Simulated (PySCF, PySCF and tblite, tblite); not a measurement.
# C₆H₁₃B: a path driven as a shift of bonds, and NMR exchange, part 3 of 3

PySCF and tblite. Atoms count from 0.

## (13) Shieldings, end: PBE0/pcSseg-1 in acetonitrile

Job settings and geometry (Å):

```
{"job": {"kind": "nmr", "xc": "PBE0", "basis": "pcSseg-1", "solvent": "acetonitrile", "pop": false}, "charge": 0, "multiplicity": 1}
C      1.861021     0.899459     0.053093
C      0.758909    -0.136954    -0.194018
C      0.683356    -1.085642     0.970582
C      0.640240    -2.402654     0.878821
B     -0.721775     0.444049    -0.343558
C     -1.795151    -0.411843    -1.114984
C     -1.109475     1.830906     0.294775
H      1.921655     1.593162    -0.782720
H      1.662867     1.468137     0.958407
H      2.827871     0.410308     0.162718
H      1.028222    -0.721359    -1.080213
H      0.653046    -0.610747     1.943204
H      0.577104    -3.034801     1.748912
H      0.669835    -2.908073    -0.072911
H     -2.786792    -0.349887    -0.671032
H     -1.531115    -1.462454    -1.209355
H     -1.894591    -0.018966    -2.128067
H     -0.479645     2.634981    -0.083101
H     -2.145281     2.117488     0.129348
H     -0.945504     1.809672     1.372039
```

Output:

```text
coarse grid: 15664 points
cycle   1  E = -260.8213603865  dE =  4.966e-01  |g| = 5.325e-01  |ddm| = 3.747e+00
cycle   2  E = -260.8210376469  dE =  3.227e-04  |g| = 5.411e-01  |ddm| = 9.253e-01
cycle   3  E = -260.8986955130  dE = -7.766e-02  |g| = 2.395e-02  |ddm| = 4.790e-01
cycle   4  E = -260.8987103371  dE = -1.482e-05  |g| = 2.274e-02  |ddm| = 3.763e-02
cycle   5  E = -260.8988370201  dE = -1.267e-04  |g| = 4.297e-03  |ddm| = 1.932e-02
cycle   6  E = -260.8988413393  dE = -4.319e-06  |g| = 1.069e-03  |ddm| = 3.645e-03
final grid: 148296 points
cycle   7  E = -260.9386256015  dE = -5.124e-05  |g| = 9.329e-03  |ddm| = 3.430e-02
cycle   8  E = -260.9386234903  dE =  2.111e-06  |g| = 9.830e-03  |ddm| = 1.581e-02
cycle   9  E = -260.9386482767  dE = -2.479e-05  |g| = 5.217e-04  |ddm| = 8.080e-03
cycle  10  E = -260.9386483305  dE = -5.378e-08  |g| = 2.438e-04  |ddm| = 5.970e-04
cycle  11  E = -260.9386483450  dE = -1.451e-08  |g| = 5.979e-05  |ddm| = 2.036e-04
cycle  12  E = -260.9386483459  dE = -8.479e-10  |g| = 1.458e-05  |ddm| = 5.508e-05
converged SCF energy = -260.9386483459

GIAO shielding tensors (ppm)
atom      isotropic    diamagn.    paramagn.     s11        s22        s33       span
  0 C      168.379     247.595     -79.216    158.087    163.146    183.904     25.817
  1 C      139.274     249.411    -110.137    112.211    142.070    163.541     51.330
  2 C       37.403     259.296    -221.893    -83.332     46.209    149.332    232.663
  3 C       65.722     254.902    -189.180    -44.242     83.261    158.146    202.388
  4 B       13.933     188.538    -174.606    -46.118    -27.892    115.809    161.927
  5 C      171.805     254.034     -82.229    154.314    174.791    186.310     31.996
  6 C      176.043     253.928     -77.885    157.846    184.674    185.609     27.763
  7 H       30.512      30.953      -0.441     26.757     27.860     36.920     10.162
  8 H       30.330      31.676      -1.346     26.618     29.537     34.834      8.216
  9 H       30.638      30.057       0.581     26.097     28.817     37.000     10.902
 10 H       29.222      34.982      -5.760     25.623     30.022     32.020      6.398
 11 H       25.960      33.563      -7.603     23.640     24.877     29.363      5.722
 12 H       26.356      29.662      -3.306     23.372     25.236     30.461      7.089
 13 H       26.064      32.523      -6.459     22.470     25.641     30.081      7.611
 14 H       30.802      31.162      -0.360     27.072     29.328     36.004      8.932
 15 H       30.603      33.384      -2.781     26.436     30.588     34.784      8.348
 16 H       30.966      30.375       0.591     27.244     28.908     36.745      9.502
 17 H       30.798      31.336      -0.538     25.880     30.729     35.784      9.904
 18 H       30.766      30.928      -0.162     26.805     29.595     35.899      9.094
 19 H       30.881      31.887      -1.006     26.486     30.242     35.914      9.428
```

It took 21 s on 1 thread of Arm Neoverse V2, shared host; peak memory 1 GiB.

This run: HOMO -7.10 eV, LUMO -0.63 eV; dipole 0.56 D.

## (14) Barriers, rates and exchange

Job settings and geometry (Å):

```
{"job": {"smiles": "CC=CCB(C)C", "charge": 0, "mult": 1, "motion": "shift", "what": "1,3-shift of an allyl metalloid", "atoms": [4, 3, 1], "drives": [{"terms": [["d", [4, 3], 1], ["d", [4, 1], -1]], "neg": true, "n": 14}], "study": "path", "level": {"kind": "nmr", "xc": "PBE0", "basis": "pcSseg-1", "solvent": "acetonitrile"}, "fields": [360, 500, 700], "first": 1, "seed": 492, "refine": {"xc": "PBE0", "basis": "def2-SVP"}, "kind": "path"}, "charge": 0, "multiplicity": 1}
C      3.052350     0.651696    -0.642073
C      1.883718    -0.264867    -0.481792
C      1.022996    -0.218816     0.522020
C     -0.166187    -1.124446     0.673847
B     -1.436928    -0.233072     0.329319
C     -2.002056    -0.247542    -1.141308
C     -2.071371     0.710794     1.420052
H      3.982427     0.083253    -0.665836
H      2.977094     1.198284    -1.582605
H      3.100483     1.367609     0.175065
H      1.770363    -1.011519    -1.257958
H      1.137284     0.531986     1.293498
H     -0.184657    -1.498898     1.699295
H     -0.049703    -1.975894     0.002391
H     -2.595961    -1.150039    -1.291121
H     -1.206146    -0.287388    -1.882578
H     -2.644971     0.596889    -1.378563
H     -1.748195     1.735279     1.230067
H     -3.158580     0.729791     1.368049
H     -1.787164     0.471685     2.442171
```

Output:

```text
stationary points (kcal/mol above the start)
  n  kind          group   xTB      DFT    lowest mode
  0  minimum      C1       0.00     0.00      11.9
  1  saddle       C1      13.43    11.53    -232.2
  2  minimum      C1       4.27     3.43      30.3

GFN2-xTB energies: T/K, barrier G, reaction G (kcal/mol), k forward, k back (1/s)
 150.00    14.99     4.72   4.58e-10    0.00341
 200.00    15.34     4.84   7.25e-05       13.9
 250.00    15.69     4.95     0.0996   2.12e+03
 298.15    16.03     5.06         11   5.58e+04
 350.00    16.40     5.16        420   7.04e+05
 400.00    16.75     5.26   5.91e+03   4.43e+06
 500.00    17.43     5.44   2.52e+05   6.02e+07

PBE0/pcSseg-1 + D3(BJ), IEF-PCM acetonitrile energies: T/K, barrier G, reaction G (kcal/mol), k forward, k back (1/s)
 150.00    13.09     3.87   2.68e-07      0.116
 200.00    13.44     3.99    0.00861        196
 250.00    13.79     4.10       4.55   1.76e+04
 298.15    14.14     4.21        270   3.29e+05
 350.00    14.50     4.32   6.44e+03   3.19e+06
 400.00    14.85     4.41   6.44e+04   1.66e+07
 500.00    15.53     4.59    1.7e+06   1.73e+08
```

Barriers by level (kcal/mol; entropies in cal/(mol K)). Zero-point and thermal terms come from xTB in every row. ΔG‡ leaves symmetry out; the rate counts one path; effective ΔG‡, where given, is the barrier that would give that rate by Eyring's equation alone:

```
                                       level    ΔE‡  with zero-point    ΔH‡   ΔS‡  ΔG‡ (298 K)  ΔE of reaction  k at 298 K (1/s)  effective ΔG‡
                                    GFN2-xTB  13.43            14.15  13.09  -9.9        16.03            4.27                11          16.03
PBE0/pcSseg-1 + D3(BJ), IEF-PCM acetonitrile  11.53            12.25  11.19  -9.9        14.14            3.43           2.7e+02          14.14
```

Sites that the driver pairs across this motion, and where their lines would merge (no couplings; faster rotations or exchange between molecules can average them sooner):

```
nucleus        sites: shielding (ppm)  proton frequency (MHz)  spread (Hz)  coalescence (K)  lines at 298 K
    ¹³C     C1: 51.0; C1 (end): 139.3                     700        15536        not given               –
    ¹³C     C3: 145.6; C3 (end): 65.7                     700        14060        not given               –
    ¹³C      C2: 56.2; C2 (end): 37.4                     700         3313        not given               –
     ¹H  H10: 25.75; H10 (end): 29.22                     700         2433        not given               –
     ¹H  H13: 29.38; H13 (end): 26.06                     700         2321        not given               –
     ¹H  H12: 29.32; H12 (end): 26.36                     700         2072        not given               –
    ¹³C    C6: 172.5; C6 (end): 176.0                     700          632        not given               –
    ¹¹B      B4: 16.6; B4 (end): 13.9                     700          609        not given               –
```

A dash: the driver gave no coalescence for this row (it judged the minor form too scarce).

Rows that set an atom against itself at the end compare its shielding in the two forms.

## (15) Outcome

This closing draws on all 3 parts.

```
                                              quantity                               value
barrier (PBE0/pcSseg-1 + D3(BJ), IEF-PCM acetonitrile)  ΔE‡ 11.5, ΔG‡(298 K) 14.1 kcal/mol
                                    barrier (GFN2-xTB)                   ΔE‡ 13.4 kcal/mol
                                         rate at 298 K                         2.7e+02 s⁻¹
                                       end of the path         3.4 kcal/mol from the start
               stages that failed or stayed incomplete                                   3
```

In words: DFT puts the top 11.5 kcal/mol above the start (xTB: 13.4); the rate from the DFT barrier is 2.7e+02 s⁻¹ at 298 K. An error of 1.4 kcal/mol changes that rate tenfold. 
